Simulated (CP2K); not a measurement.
**C3H4ClFOSi (SMILES C#C[Si](F)(Cl)OC) at PM3**

What is the vertical ionisation energy of C3H4ClFOSi at PM3? 

Program for the calculation: CP2K 2026.2.

6 further runs of the same task are left out: 2 that didn't finish, 4 set aside as unsound or not needed.

### Step 1. Starting point

C3H4ClFOSi has 11 atoms, charge 0, and is taken as a singlet. As SMILES, `C#C[Si](F)(Cl)OC`. The shape comes from a force field and isn't a relaxed structure. This is one conformer, not always the lowest.

Bond lengths: C1–C2 1.151 Å, C2–Si3 1.838 Å, Si3–F4 1.643 Å, Si3–Cl5 2.059 Å, Si3–O6 1.657 Å, O6–C7 1.439 Å, C1–H8 1.077 Å, C7–H9 1.085 Å, C7–H10 1.080 Å, C7–H11 1.083 Å. Some angles: C1–C2–Si3 178.0°, C2–Si3–F4 113.1°, C2–Si3–Cl5 110.1°, C2–Si3–O6 115.6°, F4–Si3–Cl5 106.5°, F4–Si3–O6 106.2°, Cl5–Si3–O6 104.7°, Si3–O6–C7 119.6°, C2–C1–H8 174.3°, O6–C7–H9 108.8°.

### Step 2. Energy and forces at PM3

File job.inp:

```
&GLOBAL
 PROJECT job
 RUN_TYPE ENERGY_FORCE
 PRINT_LEVEL MEDIUM
&END GLOBAL

&FORCE_EVAL
 METHOD QUICKSTEP
 &DFT
  CHARGE 0
  MULTIPLICITY 1
  &QS
   METHOD PM3
   EPS_DEFAULT 1.0E-10
   &SE
    &COULOMB
     CUTOFF [angstrom] 50
     RC_RANGE [angstrom] 0
    &END COULOMB
    &EXCHANGE
     CUTOFF [angstrom] 50
     RC_RANGE [angstrom] 0
    &END EXCHANGE
   &END SE
  &END QS
  &POISSON
   PERIODIC NONE
   POISSON_SOLVER ANALYTIC
  &END POISSON
  &SCF
   SCF_GUESS ATOMIC
   EPS_SCF 1.0E-07
   MAX_SCF 50
   &OT ON
    MINIMIZER CG
    PRECONDITIONER FULL_SINGLE_INVERSE
   &END OT
   &OUTER_SCF
    EPS_SCF 1.0E-07
    MAX_SCF 10
   &END OUTER_SCF
  &END SCF
  &PRINT
   &MOMENTS
    PERIODIC F
    REFERENCE COM
    MAX_MOMENT 1
   &END MOMENTS
   &MO_CUBES
    NLUMO 5
    NHOMO -1
    WRITE_CUBE F
   &END MO_CUBES
   &HIRSHFELD OFF
   &END HIRSHFELD
  &END PRINT
 &END DFT
 &SUBSYS
  &CELL
   ABC [angstrom] 14.7 11.3 12
   PERIODIC NONE
  &END CELL
  &COORD
   SCALED T
   C    0.34370068   0.51712832   0.53044167
   C    0.42171429   0.52060619   0.52278333
   Si   0.54638776   0.52043805   0.51153333
   F    0.58780952   0.64674779   0.46641667
   Cl   0.60395918   0.49096018   0.66545000
   O    0.59018367   0.41643805   0.43031667
   C    0.68035374   0.43111062   0.38582500
   H    0.27065986   0.52280973   0.53483333
   H    0.68168707   0.51019912   0.33455000
   H    0.69495918   0.35325221   0.33685833
   H    0.72934014   0.43778319   0.45299167
  &END COORD
 &END SUBSYS
 &PRINT
  &FORCES ON
  &END FORCES
 &END PRINT
&END FORCE_EVAL
```

Run with:

```
OMP_NUM_THREADS=1 cp2k.psmp -i job.inp > job.out 2>&1
```

The program printed, shortened:

```text
CP2K| version string:                                       CP2K version 2026.2
[...]
 GLOBAL| Method name                                                        CP2K
[...]
 GLOBAL| Run type                                                   ENERGY_FORCE
[...]
                             - Atoms:                                         11
[...]
                             - Spherical basis functions:                     32
[...]
 Number of electrons:                                                         40
[...]
     1 OT CG       0.80E-01    0.0     0.28433397       -49.8945971669 -4.99E+01
[...]
    16 OT CG       0.18E+00    0.0     0.00000006       -56.7228091708 -6.54E-13
  *** SCF run converged in    16 steps ***
  Core-core repulsion energy [eV]:                           3275.55568596556168
  Core Hamiltonian energy [eV]:                             -2492.10936548079235
  Two-electron integral energy [eV]:                        -4653.90490850781134
  Electronic energy [eV]:                                   -4819.06181973469847
  Total energy [eV]:                                        -1543.50613376913611
  Atomic reference energy [eV]:                              1536.45370209165822
  Heat of formation [kcal/mol]:                              -162.63295091506015
[...]
 SE_DIPOLE| Moment [Debye]          1.07591097      -0.24598280       1.75480177
 SE_DIPOLE| Derivative [a.u.]       0.00000000       0.00000000       0.00000000
 *** WARNING in qs_scf_post_se.F:140 :: Printing of MO cube files not ***
 *** implemented for Semi-Empirical method.                           ***
 ENERGY| Total FORCE_EVAL ( QS ) energy [hartree]            -56.722809170811459
 FORCES| Atomic forces [hartree/bohr]
 FORCES|   Atom     x               y               z               |f|
 FORCES|      1 -1.08813577E-01  5.92316082E-03  5.94914820E-03   1.09136935E-01
 FORCES|      2  1.30923259E-01 -2.50879808E-03 -1.13558632E-02   1.31438767E-01
 FORCES|      3 -9.65204732E-03  4.49535376E-02 -5.16390553E-03   4.62671425E-02
 FORCES|      4 -1.79822806E-02 -2.89053837E-02  1.63808242E-02   3.77784995E-02
 FORCES|      5  2.76764327E-04  2.49862459E-03  6.03130191E-03   6.53424258E-03
 FORCES|      6  2.90862151E-02 -1.91643147E-02 -2.79154041E-02   4.46379732E-02
 FORCES|      7 -3.76508879E-02  4.23354217E-03  1.92084175E-02   4.24791189E-02
 FORCES|      8  7.29400268E-03 -4.67100893E-03  1.17635780E-03   8.74097347E-03
 FORCES|      9  3.05376578E-03  4.38309987E-03 -5.28355896E-03   7.51352415E-03
 FORCES|     10 -2.31412339E-03 -8.34849502E-03 -5.27454885E-03   1.01426526E-02
 FORCES|     11  5.77890914E-03  1.60603540E-03  6.24723103E-03   8.66042933E-03
 FORCES| Sum    -1.11022302E-15 -1.21430643E-16  7.91033905E-16
 FORCES| Total atomic force                                       1.36860338E-15
[...]
```

It took 1.5 s on 1 thread of Arm Neoverse N1, shared host; peak memory 0.14 GiB.

### Step 3. The doublet cation at the same level

File molecule.inp:

```
&FORCE_EVAL
   METHOD QS
   &DFT
      CHARGE 1
      MULTIPLICITY 2
      LSD T
      &QS
         METHOD PM3
         EPS_DEFAULT 1.0E-10
         &SE
            &COULOMB
               CUTOFF [angstrom] 50
               RC_RANGE [angstrom] 0
            &END
            &EXCHANGE
               CUTOFF [angstrom] 50
               RC_RANGE [angstrom] 0
            &END
         &END
      &END
      &POISSON
         PERIODIC NONE
         POISSON_SOLVER ANALYTIC
      &END
      &SCF
         SCF_GUESS ATOMIC
         EPS_SCF 1.0E-07
         MAX_SCF 150
         ADDED_MOS 4
         &DIAGONALIZATION
            ALGORITHM STANDARD
         &END
         &MIXING
            METHOD DIRECT_P_MIXING
            ALPHA 0.4
         &END
      &END
      &PRINT
         &MOMENTS
            PERIODIC F
            REFERENCE COM
            MAX_MOMENT 1
         &END
         &MO ON
            ENERGIES T
            OCCUPATION_NUMBERS T
            NDIGITS 6
            &EACH
               QS_SCF 0
            &END
            ADD_LAST NUMERIC
         &END
         &HIRSHFELD OFF
         &END
      &END
   &END
   &SUBSYS
      &CELL
         ABC 14.7 11.3 12
         PERIODIC NONE
      &END
      &COORD
         SCALED T
         C    0.34370068   0.51712832   0.53044167
         C    0.42171429   0.52060619   0.52278333
         Si   0.54638776   0.52043805   0.51153333
         F    0.58780952   0.64674779   0.46641667
         Cl   0.60395918   0.49096018   0.66545000
         O    0.59018367   0.41643805   0.43031667
         C    0.68035374   0.43111062   0.38582500
         H    0.27065986   0.52280973   0.53483333
         H    0.68168707   0.51019912   0.33455000
         H    0.69495918   0.35325221   0.33685833
         H    0.72934014   0.43778319   0.45299167
      &END
   &END
   &PRINT
      &FORCES ON
      &END
   &END
&END
&GLOBAL
   PROJECT_NAME molecule
   RUN_TYPE ENERGY_FORCE
   PRINT_LEVEL MEDIUM
&END
```

Run with:

```
OMP_NUM_THREADS=1 cp2k.psmp -i molecule.inp -o molecule.out
```

The program printed, shortened:

```text
CP2K| version string:                                       CP2K version 2026.2
[...]
 GLOBAL| Method name                                                        CP2K
[...]
 GLOBAL| Run type                                                   ENERGY_FORCE
[...]
                             - Atoms:                                         11
[...]
                             - Spherical basis functions:                     32
[...]
 Number of electrons:                                                         20
[...]
     1 P_Mix/Diag. 0.40E+00    0.0     0.47299111       -48.2100469415 -4.82E+01
[...]
    66 DIIS/Diag.  0.58E-07    0.0     0.00000010       -56.3581184193 -1.42E-14
  *** SCF run converged in    66 steps ***
  Core-core repulsion energy [eV]:                           3275.55568596556168
  Core Hamiltonian energy [eV]:                             -2446.13166582057374
  Two-electron integral energy [eV]:                        -4726.01282777162123
  Electronic energy [eV]:                                   -4809.13807970638481
  Total energy [eV]:                                        -1533.58239374082268
  Atomic reference energy [eV]:                              1536.45370209165822
  Heat of formation [kcal/mol]:                                66.21394881069286
[...]
 SE_DIPOLE| Moment [Debye]         -1.55998494       2.61426166       4.34288498
 SE_DIPOLE| Derivative [a.u.]       0.00000000       0.00000000       0.00000000
 ENERGY| Total FORCE_EVAL ( QS ) energy [hartree]            -56.358118419299913
[...]
```

It took 0.71 s on 1 thread of Arm Neoverse N1, shared host; peak memory 0.14 GiB.

### Step 4. What came out

Level: PM3.

| quantity | value |
| --- | --- |
| singlet C3H4ClFOSi: total energy | -56.72281 Eh |
| singlet C3H4ClFOSi: dipole moment | 2.07 D |
| singlet C3H4ClFOSi: heat of formation at this unrelaxed shape | -162.6 kcal/mol |
| singlet C3H4ClFOSi: largest force on an atom | 6.759 eV/Å |
| doublet cation: total energy | -56.35812 Eh |
| doublet cation: HOMO energy (highest over α and β) | -15.20 eV |
| doublet cation: LUMO energy (lowest over α and β) | -9.14 eV |
| doublet cation: heat of formation at this unrelaxed shape | 66.2 kcal/mol |
| doublet cation: largest force on an atom | 7.771 eV/Å |
| vertical ionisation energy (to the doublet cation) | 9.924 eV |

**Reading.** Removing an electron at fixed nuclei costs 9.92 eV (957 kJ/mol). 
